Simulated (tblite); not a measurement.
**MoOMe4 (C4H12MoO): a path driven as pseudorotation, and NMR exchange**

Programs: PySCF 2.14.0 with density-fitted response routines of our own, and tblite 0.8.0. All values are computed, except where a source is named. Atoms count from 0 throughout.

## 1. The molecule as given

18 atoms, charge 0, multiplicity 1; geometry from: force field or distance geometry start.

Bonds of the start (Å): C10–H11 1.11, C10–H12 1.10, C10–H13 1.10, C14–H15 1.10, C14–H16 1.10, C14–H17 1.10, C2–H3 1.09, C2–H4 1.09, C2–H5 1.08, C6–H7 1.10, C6–H8 1.09, C6–H9 1.11, Mo0–C10 2.16, Mo0–C14 2.19, Mo0–C2 2.20, Mo0–C6 2.15, Mo0–O1 1.64.

## 2. GFN2-xTB relaxation, start minimum

Job settings and geometry (Å):

```
{"job": {"xc": "GFN2-xTB", "basis": "xTB", "kind": "relax"}, "charge": 0, "multiplicity": 1}
Mo    -0.105100     0.106200     0.694500
O      0.120400    -0.150500     2.299400
C      1.965600    -0.048200    -0.029500
H      2.547300     0.756100     0.423700
H      2.011300     0.102200    -1.111800
H      2.472700    -0.977400     0.183000
C      0.130300     2.088700    -0.114900
H     -0.072200     2.092200    -1.193100
H      1.046700     2.671400     0.014200
H     -0.670700     2.692900     0.367200
C     -2.094100    -0.111700    -0.110200
H     -2.622800     0.812600     0.202800
H     -2.751700    -0.923400     0.221800
H     -2.110000    -0.129800    -1.214600
C      0.019600    -1.946900    -0.056600
H     -0.880900    -2.518300     0.204900
H      0.857800    -2.520200     0.358300
H      0.127100    -1.989600    -1.150700
```

Run with:

```bash
$ OMP_NUM_THREADS=1 python ens_run.py task.json out
```

The driver reads the study from task.json and runs its stages one after another.

**Question.** How long does this first job take on 1 thread of Arm Neoverse N1, shared host?

About 2.9 s.
